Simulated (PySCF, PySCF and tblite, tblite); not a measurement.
# C₆H₁₀NO−: a scan of pyramidal angle, part 2 of 4

PySCF and tblite. Atoms count from 0. The steps go on from the part before.

### 9 Shieldings, coordinate held at 30.2: B3LYP/pcSseg-1 in benzene

The job: settings as JSON, then the geometry in Å.

```
{"job": {"kind": "nmr", "xc": "B3LYP", "basis": "pcSseg-1", "solvent": "benzene", "every": 1, "pop": false}, "charge": -1, "multiplicity": 1}
C     -1.672129     1.242977     0.752374
C     -1.601131     0.079619     0.067514
O     -2.568555    -0.599420    -0.407929
C     -0.171951    -0.500328    -0.220553
N     -0.361262    -1.787755    -0.824243
C      0.819160    -0.518048     0.977103
C      1.696532     0.523193     0.271982
C      0.775501     0.489764    -0.952919
H     -2.625387     1.701395     0.969255
H     -0.795958     1.761689     1.110072
H     -1.373612    -1.899267    -0.965472
H      0.199995    -1.994172    -1.638053
H      0.388927    -0.196091     1.923690
H      1.296048    -1.490218     1.107230
H      1.721095     1.490194     0.775981
H      2.725503     0.207259     0.080906
H      0.315195     1.443350    -1.209537
H      1.244230     0.068671    -1.847198
```

Output:

```text
coarse grid: 14864 points
cycle   1  E = -364.3230354859  dE =  1.054e+00  |g| = 1.010e+00  |ddm| = 3.930e+00
cycle   2  E = -363.8174111694  dE =  5.056e-01  |g| = 1.847e+00  |ddm| = 4.295e+00
cycle   3  E = -364.5110417983  dE = -6.936e-01  |g| = 3.937e-01  |ddm| = 3.556e+00
cycle   4  E = -364.5445759584  dE = -3.353e-02  |g| = 7.592e-02  |ddm| = 4.428e-01
cycle   5  E = -364.5457301536  dE = -1.154e-03  |g| = 2.495e-02  |ddm| = 7.145e-02
cycle   6  E = -364.5458588212  dE = -1.287e-04  |g| = 9.525e-03  |ddm| = 2.975e-02
cycle   7  E = -364.5458804945  dE = -2.167e-05  |g| = 1.570e-03  |ddm| = 1.005e-02
cycle   8  E = -364.5458809569  dE = -4.624e-07  |g| = 6.813e-04  |ddm| = 2.416e-03
final grid: 143168 points
cycle   9  E = -364.6213349540  dE = -5.474e-05  |g| = 8.285e-03  |ddm| = 3.947e-02
cycle  10  E = -364.6213089059  dE =  2.605e-05  |g| = 1.392e-02  |ddm| = 2.023e-02
cycle  11  E = -364.6213492826  dE = -4.038e-05  |g| = 2.543e-03  |ddm| = 1.502e-02
cycle  12  E = -364.6213505444  dE = -1.262e-06  |g| = 2.469e-04  |ddm| = 2.803e-03
cycle  13  E = -364.6213505554  dE = -1.106e-08  |g| = 1.068e-04  |ddm| = 3.830e-04
cycle  14  E = -364.6213505578  dE = -2.424e-09  |g| = 3.736e-05  |ddm| = 1.327e-04
cycle  15  E = -364.6213505582  dE = -3.485e-10  |g| = 7.249e-06  |ddm| = 4.259e-05
converged SCF energy = -364.6213505582

GIAO shielding tensors (ppm)
atom      isotropic    diamagn.    paramagn.     s11        s22        s33       span
  0 C      135.034     257.616    -122.582     69.184    152.024    183.896    114.712
  1 C       -6.873     243.285    -250.158   -108.021    -12.560     99.962    207.983
  2 O       34.414     403.102    -368.688   -205.835    -34.319    343.396    549.231
  3 C      124.253     246.088    -121.835    104.152    132.549    136.058     31.906
  4 N      201.478     316.633    -115.156    153.351    196.223    254.859    101.508
  5 C      134.752     248.566    -113.814    101.295    131.023    171.940     70.645
  6 C      167.904     250.458     -82.555    158.812    170.092    174.807     15.995
  7 C      134.890     248.971    -114.081    104.116    129.363    171.190     67.074
  8 H       29.354      31.169      -1.816     26.658     27.333     34.069      7.411
  9 H       29.324      35.820      -6.496     26.181     28.166     33.624      7.443
 10 H       26.437      34.504      -8.067     17.749     24.862     36.700     18.951
 11 H       31.706      33.728      -2.022     25.483     30.452     39.184     13.701
 12 H       29.051      32.037      -2.986     26.551     28.315     32.286      5.735
 13 H       29.974      31.747      -1.773     27.508     28.537     33.876      6.368
 14 H       30.211      31.257      -1.046     26.965     28.613     35.055      8.091
 15 H       30.203      30.363      -0.160     26.679     27.810     36.118      9.439
 16 H       29.054      32.071      -3.017     26.616     28.055     32.492      5.876
 17 H       30.258      32.566      -2.308     27.589     28.999     34.186      6.597
```

Run time: 22 s. Hardware: 1 thread of Arm Neoverse V2, shared host; peak memory 0.92 GiB.

This run: HOMO -2.29 eV, LUMO 2.92 eV.

### 10 Shieldings, coordinate held at -41.1: B3LYP/pcSseg-1 in benzene

The job: settings as JSON, then the geometry in Å.

```
{"job": {"kind": "nmr", "xc": "B3LYP", "basis": "pcSseg-1", "solvent": "benzene", "every": 1, "pop": false}, "charge": -1, "multiplicity": 1}
C     -1.679007     1.178175     0.799715
C     -1.584294     0.074156     0.026542
O     -2.536337    -0.615010    -0.469158
C     -0.149203    -0.451180    -0.319416
N     -0.285917    -1.664163    -1.116549
C      0.840167    -0.541530     0.865042
C      1.707888     0.553990     0.234671
C      0.782023     0.597167    -0.986592
H     -2.640367     1.590392     1.067424
H     -0.811416     1.704970     1.167021
H     -1.309795    -1.668975    -1.306435
H     -0.122031    -2.474961    -0.522990
H      0.405928    -0.286820     1.831619
H      1.341621    -1.509657     0.943748
H      1.723938     1.482177     0.807386
H      2.738039     0.258565     0.021247
H      0.308781     1.559579    -1.173077
H      1.236188     0.229617    -1.906254
```

Output:

```text
coarse grid: 14864 points
cycle   1  E = -364.3299965349  dE =  1.033e+00  |g| = 1.002e+00  |ddm| = 3.914e+00
cycle   2  E = -363.8383085445  dE =  4.917e-01  |g| = 1.828e+00  |ddm| = 4.096e+00
cycle   3  E = -364.5148409986  dE = -6.765e-01  |g| = 3.876e-01  |ddm| = 3.353e+00
cycle   4  E = -364.5473798150  dE = -3.254e-02  |g| = 7.571e-02  |ddm| = 4.363e-01
cycle   5  E = -364.5485088082  dE = -1.129e-03  |g| = 2.590e-02  |ddm| = 7.091e-02
cycle   6  E = -364.5486514043  dE = -1.426e-04  |g| = 9.343e-03  |ddm| = 3.166e-02
cycle   7  E = -364.5486721270  dE = -2.072e-05  |g| = 1.535e-03  |ddm| = 9.988e-03
cycle   8  E = -364.5486725762  dE = -4.492e-07  |g| = 6.608e-04  |ddm| = 2.366e-03
final grid: 143168 points
cycle   9  E = -364.6236877970  dE = -5.617e-05  |g| = 8.281e-03  |ddm| = 3.990e-02
cycle  10  E = -364.6236600515  dE =  2.775e-05  |g| = 1.423e-02  |ddm| = 2.059e-02
cycle  11  E = -364.6237020688  dE = -4.202e-05  |g| = 2.473e-03  |ddm| = 1.524e-02
cycle  12  E = -364.6237032705  dE = -1.202e-06  |g| = 2.676e-04  |ddm| = 2.703e-03
cycle  13  E = -364.6237032841  dE = -1.359e-08  |g| = 1.067e-04  |ddm| = 4.174e-04
cycle  14  E = -364.6237032865  dE = -2.416e-09  |g| = 3.915e-05  |ddm| = 1.382e-04
cycle  15  E = -364.6237032869  dE = -3.837e-10  |g| = 6.980e-06  |ddm| = 4.468e-05
converged SCF energy = -364.6237032869

GIAO shielding tensors (ppm)
atom      isotropic    diamagn.    paramagn.     s11        s22        s33       span
  0 C      135.025     257.958    -122.933     69.488    152.120    183.466    113.978
  1 C       -7.403     243.653    -251.056   -107.540    -15.355    100.687    208.227
  2 O       32.589     403.640    -371.051   -208.923    -33.261    339.950    548.873
  3 C      122.774     247.205    -124.432    106.261    127.918    134.143     27.882
  4 N      197.546     317.119    -119.573    147.395    205.274    239.969     92.574
  5 C      140.628     249.188    -108.560    115.749    134.804    171.332     55.583
  6 C      167.356     250.257     -82.901    158.154    168.698    175.216     17.062
  7 C      136.272     248.312    -112.039     99.163    136.759    172.896     73.733
  8 H       29.300      31.198      -1.898     26.557     27.282     34.061      7.504
  9 H       29.252      35.956      -6.704     26.046     28.146     33.563      7.517
 10 H       25.958      33.610      -7.652     17.512     24.097     36.265     18.753
 11 H       32.369      34.033      -1.665     26.282     30.376     40.447     14.164
 12 H       29.152      32.338      -3.186     26.612     28.373     32.472      5.860
 13 H       30.158      32.346      -2.188     27.447     28.713     34.315      6.869
 14 H       30.072      31.216      -1.144     26.911     28.394     34.911      8.000
 15 H       30.038      30.185      -0.148     26.545     27.633     35.935      9.390
 16 H       29.323      32.002      -2.679     26.783     28.407     32.780      5.997
 17 H       29.902      31.522      -1.620     27.465     28.316     33.924      6.459
```

Run time: 22 s. Hardware: 1 thread of Arm Neoverse V2, shared host; peak memory 0.9 GiB.

This run: HOMO -2.35 eV, LUMO 3.00 eV.

### 11 Shieldings, coordinate held at -15.6: B3LYP/pcSseg-1 in benzene

The job: settings as JSON, then the geometry in Å.

```
{"job": {"kind": "nmr", "xc": "B3LYP", "basis": "pcSseg-1", "solvent": "benzene", "every": 1, "pop": false}, "charge": -1, "multiplicity": 1}
C     -1.675753     1.256313     0.737555
C     -1.613237     0.081137     0.071018
O     -2.587542    -0.662836    -0.273308
C     -0.185834    -0.453357    -0.299584
N     -0.401003    -1.634359    -1.050624
C      0.798663    -0.553921     0.907258
C      1.689828     0.520638     0.274365
C      0.782931     0.573085    -0.960509
H     -2.625089     1.673008     1.039215
H     -0.797265     1.826253     0.998144
H     -1.389163    -1.869957    -1.080372
H      0.310666    -2.332162    -1.152767
H      0.363234    -0.283897     1.868457
H      1.278907    -1.532555     0.994882
H      1.716491     1.453450     0.838790
H      2.719102     0.207168     0.078872
H      0.339466     1.544944    -1.169060
H      1.246643     0.188755    -1.870836
```

Output:

```text
coarse grid: 14864 points
cycle   1  E = -364.3150271793  dE =  1.076e+00  |g| = 1.018e+00  |ddm| = 3.944e+00
cycle   2  E = -363.7951753909  dE =  5.199e-01  |g| = 1.866e+00  |ddm| = 4.526e+00
cycle   3  E = -364.5055295034  dE = -7.104e-01  |g| = 3.982e-01  |ddm| = 3.782e+00
cycle   4  E = -364.5398439916  dE = -3.431e-02  |g| = 7.651e-02  |ddm| = 4.520e-01
cycle   5  E = -364.5410264130  dE = -1.182e-03  |g| = 2.471e-02  |ddm| = 7.244e-02
cycle   6  E = -364.5411510258  dE = -1.246e-04  |g| = 9.527e-03  |ddm| = 2.883e-02
cycle   7  E = -364.5411727557  dE = -2.173e-05  |g| = 1.616e-03  |ddm| = 1.007e-02
cycle   8  E = -364.5411732466  dE = -4.910e-07  |g| = 6.888e-04  |ddm| = 2.489e-03
final grid: 143168 points
cycle   9  E = -364.6170886350  dE = -5.274e-05  |g| = 8.258e-03  |ddm| = 3.997e-02
cycle  10  E = -364.6170640602  dE =  2.457e-05  |g| = 1.362e-02  |ddm| = 2.023e-02
cycle  11  E = -364.6171028183  dE = -3.876e-05  |g| = 2.574e-03  |ddm| = 1.492e-02
cycle  12  E = -364.6171041045  dE = -1.286e-06  |g| = 2.332e-04  |ddm| = 2.886e-03
cycle  13  E = -364.6171041142  dE = -9.744e-09  |g| = 1.038e-04  |ddm| = 3.726e-04
cycle  14  E = -364.6171041165  dE = -2.300e-09  |g| = 3.508e-05  |ddm| = 1.261e-04
cycle  15  E = -364.6171041168  dE = -3.051e-10  |g| = 7.097e-06  |ddm| = 4.150e-05
converged SCF energy = -364.6171041168

GIAO shielding tensors (ppm)
atom      isotropic    diamagn.    paramagn.     s11        s22        s33       span
  0 C      134.979     257.632    -122.652     69.137    151.663    184.138    115.001
  1 C       -6.509     242.751    -249.260   -108.197    -10.949     99.619    207.816
  2 O       37.031     402.913    -365.882   -200.071    -35.133    346.297    546.368
  3 C      124.822     245.661    -120.839    102.569    131.296    140.600     38.031
  4 N      210.403     317.152    -106.748    162.430    205.262    263.518    101.088
  5 C      133.384     248.767    -115.383    102.908    125.920    171.325     68.417
  6 C      168.497     250.463     -81.965    159.260    171.434    174.798     15.538
  7 C      133.756     248.606    -114.850    102.578    126.991    171.699     69.121
  8 H       29.403      31.166      -1.762     26.782     27.354     34.074      7.292
  9 H       29.377      35.807      -6.430     26.285     28.161     33.686      7.401
 10 H       27.031      35.022      -7.991     17.844     25.496     37.752     19.908
 11 H       31.417      33.774      -2.357     25.186     30.055     39.009     13.824
 12 H       29.036      32.025      -2.989     26.648     28.021     32.440      5.791
 13 H       30.244      32.427      -2.183     27.609     29.025     34.098      6.489
 14 H       30.291      31.259      -0.968     26.997     28.702     35.173      8.176
 15 H       30.305      30.426      -0.122     26.739     27.887     36.288      9.549
 16 H       29.035      32.003      -2.967     26.627     28.115     32.365      5.739
 17 H       30.120      32.003      -1.883     27.592     28.822     33.947      6.355
```

It took 23 s on 1 thread of Arm Neoverse V2, shared host; peak memory 0.95 GiB.

In short: HOMO -2.23 eV, LUMO 2.90 eV.

### 12 Shieldings, coordinate held at 15.6: B3LYP/pcSseg-1 in benzene

The job: settings as JSON, then the geometry in Å.

```
{"job": {"kind": "nmr", "xc": "B3LYP", "basis": "pcSseg-1", "solvent": "benzene", "every": 1, "pop": false}, "charge": -1, "multiplicity": 1}
C     -1.671670     1.249972     0.754742
C     -1.610686     0.083783     0.072600
O     -2.587847    -0.608043    -0.361036
C     -0.182823    -0.483524    -0.245569
N     -0.399294    -1.727232    -0.887114
C      0.812253    -0.528193     0.954059
C      1.691510     0.524606     0.269743
C      0.775567     0.519690    -0.959026
H     -2.621693     1.698285     1.004525
H     -0.790806     1.783783     1.076381
H     -1.391252    -1.886113    -1.042444
H      0.299386    -2.153309    -1.465083
H      0.384101    -0.223893     1.907649
H      1.292336    -1.501703     1.070831
H      1.716592     1.481256     0.792670
H      2.721211     0.210893     0.078341
H      0.326298     1.481252    -1.202829
H      1.242013     0.106358    -1.857565
```

Output:

```text
coarse grid: 14864 points
cycle   1  E = -364.3153011748  dE =  1.077e+00  |g| = 1.017e+00  |ddm| = 3.944e+00
cycle   2  E = -363.7955874085  dE =  5.197e-01  |g| = 1.866e+00  |ddm| = 4.528e+00
cycle   3  E = -364.5057296090  dE = -7.101e-01  |g| = 3.982e-01  |ddm| = 3.784e+00
cycle   4  E = -364.5400483823  dE = -3.432e-02  |g| = 7.643e-02  |ddm| = 4.520e-01
cycle   5  E = -364.5412278947  dE = -1.180e-03  |g| = 2.471e-02  |ddm| = 7.234e-02
cycle   6  E = -364.5413524639  dE = -1.246e-04  |g| = 9.524e-03  |ddm| = 2.882e-02
cycle   7  E = -364.5413741832  dE = -2.172e-05  |g| = 1.614e-03  |ddm| = 1.007e-02
cycle   8  E = -364.5413746729  dE = -4.897e-07  |g| = 6.887e-04  |ddm| = 2.489e-03
final grid: 143168 points
cycle   9  E = -364.6170850710  dE = -5.282e-05  |g| = 8.312e-03  |ddm| = 3.946e-02
cycle  10  E = -364.6170595023  dE =  2.557e-05  |g| = 1.385e-02  |ddm| = 2.033e-02
cycle  11  E = -364.6170993695  dE = -3.987e-05  |g| = 2.564e-03  |ddm| = 1.517e-02
cycle  12  E = -364.6171006503  dE = -1.281e-06  |g| = 2.340e-04  |ddm| = 2.856e-03
cycle  13  E = -364.6171006602  dE = -9.869e-09  |g| = 1.043e-04  |ddm| = 3.695e-04
cycle  14  E = -364.6171006625  dE = -2.317e-09  |g| = 3.546e-05  |ddm| = 1.273e-04
cycle  15  E = -364.6171006628  dE = -3.116e-10  |g| = 7.146e-06  |ddm| = 4.173e-05
converged SCF energy = -364.6171006628

GIAO shielding tensors (ppm)
atom      isotropic    diamagn.    paramagn.     s11        s22        s33       span
  0 C      135.024     257.626    -122.602     69.251    151.684    184.136    114.885
  1 C       -6.496     242.761    -249.257   -108.153    -10.974     99.638    207.791
  2 O       36.861     402.929    -366.068   -200.362    -35.108    346.052    546.414
  3 C      124.815     245.623    -120.808    102.434    131.330    140.681     38.247
  4 N      210.531     317.127    -106.596    161.986    205.831    263.778    101.792
  5 C      133.387     248.579    -115.192    101.860    126.595    171.706     69.845
  6 C      168.501     250.464     -81.963    159.255    171.435    174.813     15.559
  7 C      133.839     248.766    -114.927    103.893    126.309    171.315     67.422
  8 H       29.402      31.160      -1.759     26.775     27.353     34.078      7.304
  9 H       29.384      35.810      -6.426     26.288     28.178     33.686      7.398
 10 H       26.999      35.006      -8.007     17.784     25.454     37.759     19.975
 11 H       31.424      33.770      -2.346     25.196     30.035     39.041     13.845
 12 H       29.020      32.003      -2.983     26.596     28.132     32.332      5.736
 13 H       30.117      31.994      -1.877     27.588     28.812     33.950      6.362
 14 H       30.296      31.264      -0.968     27.004     28.709     35.174      8.170
 15 H       30.309      30.423      -0.114     26.742     27.889     36.297      9.555
 16 H       29.065      32.014      -2.949     26.691     27.998     32.505      5.814
 17 H       30.248      32.415      -2.168     27.607     29.031     34.105      6.499
```

Wall time 22 s (1 thread of Arm Neoverse V2, shared host); peak memory 0.91 GiB.

Key values: HOMO -2.24 eV, LUMO 2.90 eV.

### 13 Shieldings, coordinate held at 41.2: B3LYP/pcSseg-1 in benzene

The job: settings as JSON, then the geometry in Å.

```
{"job": {"kind": "nmr", "xc": "B3LYP", "basis": "pcSseg-1", "solvent": "benzene", "every": 1, "pop": false}, "charge": -1, "multiplicity": 1}
C     -1.679006     1.263794     0.653740
C     -1.579525     0.041652     0.086215
O     -2.529581    -0.747803    -0.232170
C     -0.144264    -0.501802    -0.230304
N     -0.278824    -1.801475    -0.876816
C      0.817616    -0.541232     0.988272
C      1.710870     0.508779     0.317412
C      0.815766     0.488947    -0.927257
H     -2.642315     1.685228     0.899448
H     -0.815203     1.861567     0.901975
H     -1.295575    -1.987178    -0.752473
H     -0.150786    -1.689910    -1.880747
H      0.362499    -0.228069     1.926290
H      1.289408    -1.515069     1.117135
H      1.721767     1.470018     0.832639
H      2.743409     0.195385     0.146402
H      0.362128     1.445564    -1.186045
H      1.303817     0.074416    -1.813515
```

Output:

```text
coarse grid: 14864 points
cycle   1  E = -364.3298962470  dE =  1.032e+00  |g| = 1.002e+00  |ddm| = 3.914e+00
cycle   2  E = -363.8368371724  dE =  4.931e-01  |g| = 1.830e+00  |ddm| = 4.095e+00
cycle   3  E = -364.5148170485  dE = -6.780e-01  |g| = 3.880e-01  |ddm| = 3.353e+00
cycle   4  E = -364.5474310720  dE = -3.261e-02  |g| = 7.595e-02  |ddm| = 4.367e-01
cycle   5  E = -364.5485671674  dE = -1.136e-03  |g| = 2.601e-02  |ddm| = 7.109e-02
cycle   6  E = -364.5487111522  dE = -1.440e-04  |g| = 9.361e-03  |ddm| = 3.180e-02
cycle   7  E = -364.5487319517  dE = -2.080e-05  |g| = 1.541e-03  |ddm| = 1.001e-02
cycle   8  E = -364.5487324051  dE = -4.534e-07  |g| = 6.618e-04  |ddm| = 2.373e-03
final grid: 143168 points
cycle   9  E = -364.6237860266  dE = -5.314e-05  |g| = 8.198e-03  |ddm| = 3.661e-02
cycle  10  E = -364.6237596531  dE =  2.637e-05  |g| = 1.390e-02  |ddm| = 2.037e-02
cycle  11  E = -364.6238001889  dE = -4.054e-05  |g| = 2.505e-03  |ddm| = 1.492e-02
cycle  12  E = -364.6238014164  dE = -1.228e-06  |g| = 2.534e-04  |ddm| = 2.755e-03
cycle  13  E = -364.6238014282  dE = -1.178e-08  |g| = 1.069e-04  |ddm| = 4.040e-04
cycle  14  E = -364.6238014307  dE = -2.448e-09  |g| = 3.774e-05  |ddm| = 1.359e-04
cycle  15  E = -364.6238014310  dE = -3.581e-10  |g| = 6.937e-06  |ddm| = 4.286e-05
converged SCF energy = -364.6238014310

GIAO shielding tensors (ppm)
atom      isotropic    diamagn.    paramagn.     s11        s22        s33       span
  0 C      135.007     257.971    -122.965     69.356    151.994    183.670    114.314
  1 C       -7.403     243.599    -251.003   -107.529    -15.317    100.635    208.164
  2 O       32.574     403.648    -371.074   -208.154    -33.310    339.186    547.340
  3 C      122.782     247.228    -124.446    106.318    127.915    134.114     27.796
  4 N      197.396     317.131    -119.735    147.456    205.245    239.488     92.032
  5 C      136.276     248.297    -112.021     99.099    136.877    172.850     73.751
  6 C      167.355     250.230     -82.875    158.056    168.690    175.320     17.264
  7 C      140.811     249.209    -108.398    116.138    135.013    171.283     55.145
  8 H       29.295      31.206      -1.911     26.546     27.287     34.053      7.507
  9 H       29.244      35.953      -6.709     26.047     28.136     33.550      7.503
 10 H       26.005      33.608      -7.604     17.573     24.167     36.274     18.701
 11 H       32.368      34.030      -1.663     26.298     30.350     40.455     14.157
 12 H       29.329      31.994      -2.665     26.788     28.399     32.800      6.012
 13 H       29.897      31.515      -1.618     27.463     28.317     33.912      6.449
 14 H       30.068      31.224      -1.156     26.914     28.394     34.897      7.983
 15 H       30.044      30.173      -0.130     26.544     27.628     35.960      9.416
 16 H       29.168      32.337      -3.169     26.618     28.379     32.506      5.889
 17 H       30.149      32.328      -2.179     27.435     28.708     34.303      6.868
```

Wall time 23 s (1 thread of Arm Neoverse V2, shared host); peak memory 0.95 GiB.

In short: HOMO -2.35 eV, LUMO 3.00 eV.

(Part 2 of 4 ends here.)
